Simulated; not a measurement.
A first try at a single point in a Gaussian basis of C5H7Br, SMILES Br[C@@]12CC[C@@H]1C2, using the program, Python API.

`run_energy.py`:
```python
"""Single point of C5H7Br."""

from pathlib import Path

import dft as az
from ase import Atoms

atoms = Atoms(["Br", "C", "C", "C", "C", "C", "H", "H", "H", "H", "H", "H", "H"], positions=[
    (2.41296, 1.37665, -4.1683),
    (1.19108, 1.01496, -0.71563),
    (-1.4579, 1.89178, -0.03912),
    (-2.23381, -0.80671, 0.5089),
    (0.3872, -1.7389, -0.20749),
    (2.62082, -0.59696, 1.1633),
    (-1.47415, 3.1061, 1.67484),
    (-2.47853, 2.71474, -1.67994),
    (-3.7108, -1.51327, -0.80671),
    (-2.66542, -1.13552, 2.53843),
    (0.65535, -2.90655, -1.93279),
    (2.26934, -0.12396, 3.17829),
    (4.48369, -1.28216, 0.48584),
])
system = az.Crystal.molecule_from_ase(atoms)

calc = (
    system.calculation()
    .basis(gaussian="def2-SVP")
    .functional("B3LYP")
    .orbitals()
)
done = calc.run(runs_dir="out")
data = done.report

print(f"E = {data['free_energy_ev']:.6f} eV = {data['free_energy_ev'] / 27.211386246:.7f} Ha")
print("converged:", data["converged"], " doubts:", data["published_state_doubts"] or "none")

field = data["mean_field"]
print("<S^2> =", round(abs(field["state"]["spin_squared"]), 4), " relativity:", field["relativity"])
print("passes:", field["passes"])
if "symmetry" in field:
    print("occupied orbitals by irrep:", field["symmetry"]["occupied"])

lines = Path(data["orbitals_path"]).read_text().splitlines()
field_of = lambda key: [line.split("=")[1].strip() for line in lines if line.startswith(key)]
orbitals = [(27.211386 * float(e), s, float(n)) for e, s, n in zip(field_of("Ene="), field_of("Spin="), field_of("Occup="))]
homo = max(e for e, _, n in orbitals if n > 0.5)
lumo = min(e for e, _, n in orbitals if n < 0.5)
for e, spin, n in sorted(orbitals):
    if homo - 15 < e < lumo + 5:
        print(f"{spin:6s} {e:10.3f} eV  occupation {n:.0f}")
```

```console
$ python run_energy.py
E = -75281.121664 eV = -2766.5301938 Ha
converged: True  doubts: none
<S^2> = 0.0  relativity: none
passes: {'evaluations': 108, 'products': 425}
occupied orbitals by irrep: [{'A': 36}, {'A': 36}]
Alpha     -19.007 eV  occupation 2
Alpha     -16.753 eV  occupation 2
Alpha     -16.181 eV  occupation 2
Alpha     -15.874 eV  occupation 2
Alpha     -15.602 eV  occupation 2
Alpha     -15.227 eV  occupation 2
Alpha      -8.954 eV  occupation 2
Alpha      -8.725 eV  occupation 2
Alpha      -8.538 eV  occupation 2
Alpha      -8.467 eV  occupation 2
Alpha      -8.293 eV  occupation 2
Alpha      -7.868 eV  occupation 2
Alpha      -7.517 eV  occupation 2
Alpha      -7.155 eV  occupation 2
Alpha      -6.976 eV  occupation 2
Alpha      -6.734 eV  occupation 2
Alpha      -6.714 eV  occupation 2
Alpha      -5.978 eV  occupation 0
Alpha      -5.897 eV  occupation 0
Alpha      -5.334 eV  occupation 0
Alpha      -4.996 eV  occupation 0
Alpha      -4.698 eV  occupation 0
Alpha      -4.549 eV  occupation 0
Alpha      -4.068 eV  occupation 0
Alpha      -3.812 eV  occupation 0
Alpha      -3.641 eV  occupation 0
Alpha      -3.455 eV  occupation 0
Alpha      -3.256 eV  occupation 0
Alpha      -3.222 eV  occupation 0
Alpha      -3.107 eV  occupation 0
Alpha      -2.924 eV  occupation 0
```

The script ran to its end, but the result can't be trusted. Why?

The fault: lengths in bohr are read as angstrom. Mended:

`run_energy.py`
```python
"""Single point of C5H7Br."""

from pathlib import Path

import dft as az
from ase import Atoms

atoms = Atoms(["Br", "C", "C", "C", "C", "C", "H", "H", "H", "H", "H", "H", "H"], positions=[
    (1.2769, 0.7285, -2.2058),
    (0.6303, 0.5371, -0.3787),
    (-0.7715, 1.0011, -0.0207),
    (-1.1821, -0.4269, 0.2693),
    (0.2049, -0.9202, -0.1098),
    (1.3869, -0.3159, 0.6156),
    (-0.7801, 1.6437, 0.8863),
    (-1.3116, 1.4366, -0.889),
    (-1.9637, -0.8008, -0.4269),
    (-1.4105, -0.6009, 1.3433),
    (0.3468, -1.5381, -1.0228),
    (1.2009, -0.0656, 1.6819),
    (2.3727, -0.6785, 0.2571),
])
system = az.Crystal.molecule_from_ase(atoms)

calc = (
    system.calculation()
    .basis(gaussian="def2-SVP")
    .functional("B3LYP")
    .orbitals()
)
done = calc.run(runs_dir="out")
data = done.report

print(f"E = {data['free_energy_ev']:.6f} eV = {data['free_energy_ev'] / 27.211386246:.7f} Ha")
print("converged:", data["converged"], " doubts:", data["published_state_doubts"] or "none")

field = data["mean_field"]
print("<S^2> =", round(abs(field["state"]["spin_squared"]), 4), " relativity:", field["relativity"])
print("passes:", field["passes"])
if "symmetry" in field:
    print("occupied orbitals by irrep:", field["symmetry"]["occupied"])

lines = Path(data["orbitals_path"]).read_text().splitlines()
field_of = lambda key: [line.split("=")[1].strip() for line in lines if line.startswith(key)]
orbitals = [(27.211386 * float(e), s, float(n)) for e, s, n in zip(field_of("Ene="), field_of("Spin="), field_of("Occup="))]
homo = max(e for e, _, n in orbitals if n > 0.5)
lumo = min(e for e, _, n in orbitals if n < 0.5)
for e, spin, n in sorted(orbitals):
    if homo - 15 < e < lumo + 5:
        print(f"{spin:6s} {e:10.3f} eV  occupation {n:.0f}")
```

The mended script runs so:

```console
$ python run_energy.py
E = -75331.602030 eV = -2768.3853130 Ha
converged: True  doubts: none
<S^2> = 0.0  relativity: none
passes: {'evaluations': 16, 'products': 12}
occupied orbitals by irrep: [{'A': 36}, {'A': 36}]
Alpha     -21.022 eV  occupation 2
Alpha     -20.362 eV  occupation 2
Alpha     -17.618 eV  occupation 2
Alpha     -16.058 eV  occupation 2
Alpha     -14.256 eV  occupation 2
Alpha     -13.459 eV  occupation 2
Alpha     -12.806 eV  occupation 2
Alpha     -11.953 eV  occupation 2
Alpha     -11.467 eV  occupation 2
Alpha     -10.737 eV  occupation 2
Alpha     -10.003 eV  occupation 2
Alpha      -9.183 eV  occupation 2
Alpha      -8.681 eV  occupation 2
Alpha      -8.189 eV  occupation 2
Alpha      -7.480 eV  occupation 2
Alpha      -6.290 eV  occupation 2
Alpha      -0.207 eV  occupation 0
Alpha       1.458 eV  occupation 0
Alpha       1.916 eV  occupation 0
Alpha       2.339 eV  occupation 0
Alpha       2.659 eV  occupation 0
Alpha       2.965 eV  occupation 0
Alpha       3.057 eV  occupation 0
Alpha       3.509 eV  occupation 0
Alpha       4.398 eV  occupation 0
```

What to keep in mind:
- Total energies depend on the basis set; only differences at equal settings carry meaning.
- The geometry is a force-field or estimated start, not a minimum of this method, and the basis set is short of its limit.
- Alpha marks a spatial orbital of a restricted run, filled by both spins.
- b3lyp holds the VWN-RPA fit, as in Gaussian; the form of ORCA and Turbomole is b3lyp5.
- Levels such as HOMO and LUMO are orbital energies: with these approximate functionals they aren't the ionisation energy and electron affinity, and their gap isn't the fundamental gap.
- Wall time of the script: 2.7 s on 1 thread of AMD EPYC 9B45 (Zen 5), with other jobs on the host, peak memory 0.49 GiB.

(A comment or docstring line of the script was reworded after the run, the code is as it ran; lines on the test bed's own set-up are left out of the output.)
